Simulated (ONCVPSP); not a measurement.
**Chlorine: generating and testing an ONCV potential**

Do these settings give a usable potential? It is generated, then checked for transferability, scattering, ghosts and hardness.

Program: ONCVPSP 4.0.1. Reference atom: PBEsol, scalar-relativistic, spherical and spin-unpolarised. All values are calculated.

## (1) The atom and the settings

The settings as typed:

```json
{
 "element": "chlorine (Cl, Z = 17)",
 "type": "optimised norm-conserving Vanderbilt (ONCV)",
 "frozen core": "[Ne]",
 "valence charge": "7",
 "reference configuration": "3s2 3p5",
 "partial waves": "3s: rc 1.20 bohr, ncon 3, nbas 7, qcut 4.9 1/bohr, 3 projectors, debl 3.7 Ha; 3p: rc 1.25 bohr, ncon 4, nbas 8, qcut 7.7 1/bohr, 2 projectors, debl 1.8 Ha; d scattering state at 0.27 Ha: rc 1.25 bohr, ncon 4, nbas 7, qcut 9 1/bohr, 2 projectors, debl 0.7 Ha",
 "local potential": "polynomial inside 0.85 bohr (lpopt 3, dvloc0 0 Ha)",
 "core correction": "Teter function, fcfact 2, rcfact 1.45"
}
```

An earlier all-electron run gives the scale for the radii.

All-electron outer shells of the reference configuration (PBEsol, scalar-relativistic, ld1.x):

| shell | level (eV) | outermost node (bohr) | outermost maximum (bohr) |
| --- | --- | --- | --- |
| 2s | -252.19 | 0.12 | 0.36 |
| 2p | -191.42 | – | 0.30 |
| 3s | -20.62 | 0.56 | 1.27 |
| 3p | -8.56 | 0.53 | 1.43 |

## (2) Generating the potential

Input file Cl.dat:

```
# ATOM AND REFERENCE CONFIGURATION
# atsym  z   nc   nv     iexc    psfile
  Cl 17.00    3    2  -116133      upf
#
#   n    l    f
    1    0    2.00
    2    0    2.00
    2    1    6.00
    3    0    2.00
    3    1    5.00
#
# PSEUDOPOTENTIAL AND OPTIMIZATION
# lmax
    2
#
#   l,   rc,      ep,       ncon, nbas, qcut
    0    1.20    0.00    3    7    4.90
    1    1.25    0.00    4    8    7.70
    2    1.25    0.27    4    7    9.00
#
# LOCAL POTENTIAL
# lloc, lpopt,  rc(5),   dvloc0
    4    3    0.85    0.00
#
# VANDERBILT-KLEINMAN-BYLANDER PROJECTORs
# l, nproj, debl
    0    3    3.70
    1    2    1.80
    2    2    0.70
#
# MODEL CORE CHARGE
# icmod, fcfact, rcfact
    3    2.00    1.45
#
# LOG DERIVATIVE ANALYSIS
# epsh1, epsh2, depsh
   -2.00    5.00    0.02
#
# OUTPUT GRID
# rlmax, drl
    6.00    0.01
#
# TEST CONFIGURATIONS
# ncnf
    4
# nvcnf
#   n    l    f
    2
    3    0    2.00
    3    1    4.00
#
    2
    3    0    2.00
    3    1    3.00
#
    2
    3    0    2.00
    3    1    2.00
#
    2
    3    0    2.00
    3    1    4.50
#
```

Command:

```console
$ oncvpsp.x < Cl.dat > Cl.out
```

The output, Cl.out (without the consistency checks and plot data):

```text
ONCVPSP  (Optimized Norm-Conservinng Vanderbilt PSeudopotential)
scalar-relativistic version 4.0.1

#   n    l    f        energy (Ha)
    1    0    2.00    -1.0094387E+02
    2    0    2.00    -9.2678490E+00
    2    1    6.00    -7.0345537E+00
    3    0    2.00    -7.5771173E-01
    3    1    5.00    -3.1463270E-01

Reference configufation results
  iterations    23
  all-electron total energy (Ha)   -4.60740811D+02

Begin loop to  construct optimized pseudo wave functions
and semi-local pseudopoentials for all angular momenta

   Wellstate for l =  0  n =  5
     eigenvalue =   2.9423
     asymptotic potential =   3.4423
     half-point radius =  2.9354

   Wellstate for l =  0  n =  6
     eigenvalue =   6.6423
     asymptotic potential =   7.1423
     half-point radius =  2.6963

Calculating optimized projector #   1

 for l=   0

    Fraction of norm inside rc  0.302739
    Optimizing pswf for qcut=   4.91 a_B^-1,  ecut=  12.07 Ha
    Residual kinetic energy error=  4.58D-03 Ha

    Energy error per electron        Cutoff
         Ha          eV             Ha
         0.01000     0.27211       10.37
         0.00100     0.02721       27.40
         0.00010     0.00272       89.58
         0.00001     0.00027      144.36

Calculating optimized projector #   2

 for l=   0

    Fraction of norm inside rc  0.078152
    Optimizing pswf for qcut=   4.91 a_B^-1,  ecut=  12.07 Ha
    Residual kinetic energy error=  1.09D-02 Ha

    Energy error per electron        Cutoff
         Ha          eV             Ha
         0.01000     0.27211       12.22
         0.00100     0.02721       31.04
         0.00010     0.00272      129.13

Calculating optimized projector #   3

 for l=   0

    Fraction of norm inside rc  0.051777
    Optimizing pswf for qcut=   4.91 a_B^-1,  ecut=  12.07 Ha
    Residual kinetic energy error=  1.10D-01 Ha

    Energy error per electron        Cutoff
         Ha          eV             Ha
         0.01000     0.27211       29.40
         0.00100     0.02721      109.96
         0.00010     0.00272      175.17
         0.00001     0.00027      280.88

   Wellstate for l =  1  n =  4
     eigenvalue =   1.4854
     asymptotic potential =   1.9854
     half-point radius =  2.6745

Calculating optimized projector #   1

 for l=   1

    Fraction of norm inside rc  0.235316
    Optimizing pswf for qcut=   7.69 a_B^-1,  ecut=  29.54 Ha
    Residual kinetic energy error=  1.15D-05 Ha

    Energy error per electron        Cutoff
         Ha          eV             Ha
         0.01000     0.27211        5.32
         0.00100     0.02721       12.90
         0.00010     0.00272       19.87
         0.00001     0.00027       45.78

Calculating optimized projector #   2

 for l=   1

    Fraction of norm inside rc  0.160548
    Optimizing pswf for qcut=   7.69 a_B^-1,  ecut=  29.54 Ha
    Residual kinetic energy error=  1.41D-03 Ha

    Energy error per electron        Cutoff
         Ha          eV             Ha
         0.01000     0.27211        6.80
         0.00100     0.02721       35.01
         0.00010     0.00272      157.36
         0.00001     0.00027      181.70

   Wellstate for l =  2  n =  3
     eigenvalue =   0.2700
     asymptotic potential =   0.7700
     half-point radius =  5.0562

   Wellstate for l =  2  n =  4
     eigenvalue =   0.9700
     asymptotic potential =   1.4700
     half-point radius =  4.3545

Calculating optimized projector #   1

 for l=   2

    Fraction of norm inside rc  0.098470
    Optimizing pswf for qcut=   8.99 a_B^-1,  ecut=  40.40 Ha
    Residual kinetic energy error=  6.58D-05 Ha

    Energy error per electron        Cutoff
         Ha          eV             Ha
         0.01000     0.27211       19.55
         0.00100     0.02721       30.16
         0.00010     0.00272       38.79
         0.00001     0.00027       94.92

Calculating optimized projector #   2

 for l=   2

    Fraction of norm inside rc  0.140195
    Optimizing pswf for qcut=   8.99 a_B^-1,  ecut=  40.40 Ha
    Residual kinetic energy error=  1.59D-04 Ha

    Energy error per electron        Cutoff
         Ha          eV             Ha
         0.01000     0.27211       23.92
         0.00100     0.02721       33.96
         0.00010     0.00272       42.26
         0.00001     0.00027       71.63

Construct Vanderbilt / Kleinmman-Bylander projectors

B matrix Hermiticity error, ll=   0
   1   2   -2.5701E-04
   1   3    4.9673E-04
   2   3    1.7962E-04

  Orthonormal projector coefficients  1.4876E+02  1.2123E+01  1.5815E+00

B matrix Hermiticity error, ll=   1
   1   2    1.1835E-04

  Orthonormal projector coefficients  9.5349E+00  3.2366E+00

B matrix Hermiticity error, ll=   2
   1   2    1.6473E-05

  Orthonormal projector coefficients -8.3576E+00 -1.5059E+00

Model core correction analysis
  based on d2Exc/dn_idn_j

d2excae - all-electron derivatives

   -3.492284D-02   -2.897180D-02
   -2.897271D-02   -2.683500D-02

d2excps - pseudofunction derivatives with no core correction

   -3.735300D-02   -3.081680D-02
   -3.081792D-02   -2.814477D-02

rms 2nd derivative error    1.899343E-03

rmatch, rhocmatch    0.8246    3.1066

Teter function model core charge with specified parameters

d2excps - pseudofunction derivatives with core correction

   -3.459244D-02   -2.901919D-02
   -2.901991D-02   -2.695116D-02

rms 2nd derivative error    1.782751E-04

Pseudoatom total energy  -14.959454

Diagnostic tests using Vanderbilt-Kleinman-Bylander pseudopotentials
  1 or more projectors used as specified by nproj input data

   l    rcore       rmatch      e in        delta e   norm test  slope test

   0   1.2020897   1.2385877  -0.7577117   0.0000595   1.0000326   0.9988919
   0   1.2020897   1.2385877   2.9422883   0.0003764   1.0003987   1.0003987
   0   1.2020897   1.2385877   6.6422883   0.0003215   1.0002378   1.0002378

   1   1.2534953   1.2915542  -0.3146327   0.0000029   1.0000403   1.0000150
   1   1.2534953   1.2915542   1.4853673   0.0000181   1.0001969   1.0001969

   2   1.2534953   1.2915542   0.2700000   0.0000172   1.0000838   1.0000838
   2   1.2534953   1.2915542   0.9700000   0.0000190   1.0001147   1.0001147

 Testing for bound ghosts
   n   l    E NL Schr. Eq   E Basis Diag.   E Cutoff

   1   0       -0.757652       -0.741196    180.14

   2   1       -0.314630       -0.276609    191.25

 Testing for highly-localized positive-energy ghosts
       l    <radius>/rc     E Basis Diag.   E Cutoff

       0        0.929510       11.513528    180.14  WARNING - GHOST(+)

       0        0.376140      124.961951    180.14  WARNING - GHOST(+)

       0        0.788691      242.190566    180.14  WARNING - GHOST(+)

Test configuration 0

   n   l     f        eae           eps        diff
   1   0  2.0000 -100.94387123
   2   0  2.0000   -9.26784896
   2   1  6.0000   -7.03455371
   3   0  2.0000   -0.75771173   -0.75765227    5.95D-05
   3   1  5.0000   -0.31463270   -0.31462978    2.92D-06

    Total energies and differences
      AE_ref= -4.60740811D+02  AE_tst= -4.60740811D+02  dif=  0.00D+00
      PS_ref= -1.49594535D+01  PS_tst= -1.49594535D+01  dif=  7.11D-15
      PSP excitation error= -7.11D-15

Test configuration 1

   n   l     f        eae           eps        diff
   1   0  2.0000 -101.42459736
   2   0  2.0000   -9.73857525
   2   1  6.0000   -7.50641650
   3   0  2.0000   -1.17629622   -1.17611393    1.82D-04
   3   1  4.0000   -0.71222314   -0.71205645    1.67D-04

    Total energies and differences
      AE_ref= -4.60740811D+02  AE_tst= -4.60232365D+02  dif=  5.08D-01
      PS_ref= -1.49594535D+01  PS_tst= -1.44510253D+01  dif=  5.08D-01
      PSP excitation error=  1.75D-05

Test configuration 2

   n   l     f        eae           eps        diff
   1   0  2.0000 -101.99702832
   2   0  2.0000  -10.29145545
   2   1  6.0000   -8.06143662
   3   0  2.0000   -1.64725619   -1.64664246    6.14D-04
   3   1  3.0000   -1.16248711   -1.16174152    7.46D-04

    Total energies and differences
      AE_ref= -4.60740811D+02  AE_tst= -4.59299011D+02  dif=  1.44D+00
      PS_ref= -1.49594535D+01  PS_tst= -1.35180092D+01  dif=  1.44D+00
      PSP excitation error=  3.55D-04

Test configuration 3

   n   l     f        eae           eps        diff
   1   0  2.0000 -102.65275710
   2   0  2.0000  -10.91661281
   2   1  6.0000   -8.68988166
   3   0  2.0000   -2.16031144   -2.15876502    1.55D-03
   3   1  2.0000   -1.65602073   -1.65399900    2.02D-03

    Total energies and differences
      AE_ref= -4.60740811D+02  AE_tst= -4.57893165D+02  dif=  2.85D+00
      PS_ref= -1.49594535D+01  PS_tst= -1.21133765D+01  dif=  2.85D+00
      PSP excitation error=  1.57D-03

Test configuration 4

   n   l     f        eae           eps        diff
   1   0  2.0000 -101.17198168
   2   0  2.0000   -9.49204870
   2   1  6.0000   -7.25920632
   3   0  2.0000   -0.95955501   -0.95945991    9.51D-05
   3   1  4.5000   -0.50602848   -0.50597842    5.01D-05

    Total energies and differences
      AE_ref= -4.60740811D+02  AE_tst= -4.60536328D+02  dif=  2.04D-01
      PS_ref= -1.49594535D+01  PS_tst= -1.47549626D+01  dif=  2.04D-01
      PSP excitation error= -7.66D-06
```

It took 4.2 s on 1 thread of AMD EPYC 9R14, shared host.

Partial waves on a coarse radial grid (AE all-electron, PS pseudo):

```csv
r (bohr),3s AE,3s PS
0.062,0.2178,0.0232
0.125,-0.0186,0.0477
0.188,-0.2652,0.0743
0.250,-0.4045,0.1040
0.312,-0.4354,0.1388
0.375,-0.3817,0.1805
0.438,-0.2719,0.2288
0.500,-0.1335,0.2823
0.562,0.0167,0.3402
0.625,0.1685,0.4021
0.688,0.3109,0.4657
0.750,0.4372,0.5291
0.812,0.5474,0.5929
0.875,0.6421,0.6572
0.938,0.7194,0.7190
1.000,0.7793,0.7744
1.062,0.8242,0.8207
1.125,0.8561,0.8552
1.188,0.8757,0.8756
1.250,0.8846,0.8845
1.312,0.8847,0.8846
1.375,0.8772,0.8772
1.438,0.8634,0.8634
1.500,0.8449,0.8449
1.562,0.8224,0.8224
1.625,0.7964,0.7964
```

Densities times 4π (e/bohr³); a dash where the program caps the true core:

```csv
r (bohr),pseudo valence,true core,model core
0.062,0.2973,–,6.16
0.188,0.4663,–,5.745
0.312,0.8119,–,5.003
0.438,1.323,–,4.042
0.562,1.911,–,3.042
0.688,2.486,10.12,2.102
0.812,2.933,3.471,1.342
0.938,3.2,1.161,0.7721
1.062,3.23,0.3948,0.4024
1.188,3.004,0.1322,0.1823
1.312,2.616,0.04513,0.07112
1.438,2.174,0.01523,0.02188
1.562,1.758,0.005247,0.004823
```

## (3) Transferability, from the output's test configurations

Excitation and ionisation energies from 3s2 3p5, with the error of the potential.

```csv
valence configuration,charge,ΔE all-electron (eV),error AE − PS (meV)
3s2 3p4,+1,13.836,+0.5
3s2 3p3,+2,39.233,+9.7
3s2 3p2,+3,77.488,+43
3s2 3p4.5,+0.5,5.564,-0.2
```

## (4) Logarithmic derivatives

Taken from the files of the generation run. The phase is arctan(r·R′/R) of the radial function R, unwrapped, with energies in Ha. A pole is an energy at which the radial function vanishes at the test radius. The pseudo phase is shifted by a multiple of π to meet the all-electron one at the reference energy. Levels narrower than the energy grid can be missing from the poles. The last column is the largest difference on the grid between −0.5 and +0.5 Ha.

```tsv
channel	radius (bohr)	reference (Ha)	poles AE	poles PS	window around the reference with phases within 0.05 rad (Ha)	largest difference near zero (rad)
s	1.22	-0.76	4.69	4.68	the whole range	0.000
p	1.27	-0.31	4.30	4.22	the whole range	0.000
d	1.27	0.27	3.91	3.91	the whole range	0.000
```

Phases (rad) along the scan:

```csv
E (Ha),s AE,s PS,d AE,d PS
-1.98,0.242,0.241,0.975,0.975
-1.62,-0.031,-0.031,0.897,0.897
-1.26,-0.320,-0.320,0.790,0.790
-0.90,-0.582,-0.582,0.642,0.642
-0.54,-0.793,-0.793,0.431,0.431
-0.18,-0.955,-0.955,0.141,0.141
0.18,-1.077,-1.077,-0.213,-0.213
0.54,-1.170,-1.170,-0.558,-0.558
0.90,-1.243,-1.243,-0.834,-0.834
1.26,-1.301,-1.301,-1.032,-1.032
1.62,-1.349,-1.349,-1.174,-1.174
1.98,-1.389,-1.389,-1.278,-1.278
2.34,-1.423,-1.423,-1.357,-1.357
2.70,-1.452,-1.452,-1.419,-1.419
3.06,-1.478,-1.478,-1.472,-1.472
3.42,-1.502,-1.502,-1.516,-1.516
3.78,-1.523,-1.523,-1.557,-1.557
4.14,-1.543,-1.543,-1.594,-1.594
4.50,-1.562,-1.562,-1.631,-1.631
4.86,-1.579,-1.579,-1.667,-1.668
```

## (5) Plane-wave cutoff and ghosts

From the same output: the cutoffs (Ha) at which the residual kinetic energy of the hardest occupied pseudo-wave falls to 1 and 0.1 mHa per electron are 27 Ha and 90 Ha.

The program's own ghost test: no bound ghost flagged; GHOST(+) flagged for s at 313.3 eV, s at 3400.4 eV, s at 6590.3 eV.

Cutoff (Ha) at which the first wave of each channel reaches a given error (Ha per electron):

```csv
error,s,p,d
1.0e-02,10.4,5.3,19.5
3.2e-03,13.4,6.7,25.2
1.0e-03,27.4,12.9,30.2
3.2e-04,74.3,17.0,34.5
1.0e-04,89.6,19.9,38.8
3.2e-05,118.9,22.6,56.2
1.0e-05,144.4,45.8,94.9
```

## (6) Outcome

```
                                                quantity                                                                value
  cutoffs for 1 and 0.1 mHa per electron, occupied waves                                                      27 Ha and 90 Ha
                                            bound ghosts                                                           none found
                                          GHOST(+) flags  s at 313 eV, s at 3400 eV (1 near or above the test basis's cutoff)
                            largest test error (AE − PS)                                                 +43 meV, for 3s2 3p2
largest phase difference near zero energy, channels read                                                            0.000 rad
 rms error of d²Exc/dn², without and with the model core                                                    1.90 and 0.18 mHa
```

By total energies transferability is fair: the largest error is 43 meV on 77.5 eV, for 3s2 3p2. That test lies far up in energy; among those under 40 eV, nearer to bonding, the largest error is 9.7 meV. By its cutoff, 27 Ha for the looser tolerance, it is of middling hardness. The tighter tolerance needs 90 Ha, and converged work needs a cutoff nearer that. At the looser tolerance the 3s wave is the slowest; 3p needs 13 Ha. No bound ghost shows below the valence levels. Near zero energy the phases of the channels with partial waves agree within 0.001 rad. The program also flags highly localised states, GHOST(+) (s). These are tests on the free atom; a crystal test is still owed.
